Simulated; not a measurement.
# C2H5FGe: vertical energies of changing the electron count, by script

What does it cost to change the electron count of C2H5FGe? A script is to give vertical energies of changing the electron count; the system is C2H5FGe.

Computed with an electronic-structure code through its Python package. Level of theory: B3LYP/def2-SVPD.

**1. The structure**

Bond lengths: C1–C2 1.340 Å, C2–Ge3 1.913 Å, Ge3–F4 1.846 Å, C1–H5 1.132 Å, C1–H6 1.046 Å, C2–H7 1.062 Å, Ge3–H8 1.552 Å, Ge3–H9 1.500 Å. Angles: C1–C2–Ge3 119.5°, C1–C2–H7 121.2°, Ge3–C2–H7 119.3°, C2–C1–H5 116.2°, C2–C1–H6 124.6°, H5–C1–H6 118.7°, C2–Ge3–F4 107.6°, C2–Ge3–H8 108.9°, C2–Ge3–H9 111.9°, F4–Ge3–H8 106.5°, F4–Ge3–H9 111.1°, H8–Ge3–H9 110.7°.

c2h5fge.xyz, read by the script:

```xyz
9

C     0.65850    1.28680   -0.50350
C    -0.29730    0.35810   -0.64250
Ge   -0.40030   -1.08180    0.61230
F     1.23660   -1.93430    0.61790
H     0.64410    2.13450   -1.25430
H     1.32110    1.34160    0.30340
H    -0.97200    0.38170   -1.46220
H    -0.59630   -0.49490    2.03530
H    -1.50580   -2.03800    0.27650
```

**2. The script**

The input, run_ip.py:

```python
# -*- coding: utf-8 -*-
import dft


def total_energy(molecule, charge=0, unpaired=0):
    calc = molecule.calculation().basis(gaussian='def2-SVPD').functional('b3lyp')
    if charge:
        calc = calc.charge(charge)
    if unpaired:
        calc = calc.spin('collinear', total=unpaired)
    return calc.run().report['free_energy_ev']


def main():
    molecule = dft.Crystal.molecule_from_extxyz('c2h5fge.xyz')

    parent = total_energy(molecule, 0, 0)
    cation = total_energy(molecule, 1, 1)
    print(f'E(N)   = {parent:.5f} eV')
    print(f'E(N-1) = {cation:.5f} eV  (1 unpaired)')
    print(f'vertical ionisation energy {cation - parent:.3f} eV')


if __name__ == '__main__':
    main()
```

**3. The input behind the calls**

The package turns the script's settings into the engine's input (first run):

```yaml
crystal:
  periodic: [false, false, false]
  atoms:
    - { symbol: C, position_ang: [0.6585, 1.2868, -0.5035] }
    - { symbol: C, position_ang: [-0.2973, 0.3581, -0.6425] }
    - { symbol: Ge, position_ang: [-0.4003, -1.0818, 0.6123] }
    - { symbol: F, position_ang: [1.2366, -1.9343, 0.6179] }
    - { symbol: H, position_ang: [0.6441, 2.1345, -1.2543] }
    - { symbol: H, position_ang: [1.3211, 1.3416, 0.3034] }
    - { symbol: H, position_ang: [-0.972, 0.3817, -1.4622] }
    - { symbol: H, position_ang: [-0.5963, -0.4949, 2.0353] }
    - { symbol: H, position_ang: [-1.5058, -2.038, 0.2765] }
basis:
  gaussian:
    orbitals: def2-SVPD
hamiltonian:
  xc: b3lyp
```

**4. The run**

Launch:

```bash
> python run_ip.py
```

The log of the run:

```text
E(N)   = -61381.38128 eV
E(N-1) = -61370.78117 eV  (1 unpaired)
vertical ionisation energy 10.600 eV
```

It took 14 s on 1 thread of Intel Xeon 6975P-C (Granite Rapids), shared host; peak memory 0.48 GiB.

**5. What changed from run to run**

The engine's inputs for the other runs:

Run 2, against run 1:

```diff
@@ -17,0 +18,4 @@
+magnetization:
+  spin_polarized: true
+  initial_magnetization: 1.0
+total_charge: 1.0
```

Lines on the test bed's own set-up are left out of the output.

A comment line of the script is reworded here; the code is as run.

**6. Run by run**

The 2 runs, in the order started:

```
run              system  unpaired or total moment  energy (eV)  <S²>  SCF cycles  CPU time (s)
  1             C2H5FGe                   not set  -61381.3813  0.00          15           2.7
  2  C2H5FGe, charge +1                         1  -61370.7812  0.75          42            11
```

Totals carry meaning only in balanced differences at one level of theory.

**7. Summary of results**

```
                  quantity      value
vertical ionisation energy  10.600 eV
             runs compared          2
```

The ionisation energy is a difference of two total energies at the neutral geometry. At this unrelaxed geometry removing an electron costs 10.60 eV. Reading the output:
- The geometry is a force-field or estimated start, not a minimum of this method, and the basis set is short of its limit. All parts are taken at fixed geometry, without zero-point energy. At an unrelaxed start these energies can be a whole eV from those at the minimum, and a small affinity can change sign.
- b3lyp holds the VWN-RPA fit, as in Gaussian; the form of ORCA and Turbomole is b3lyp5.
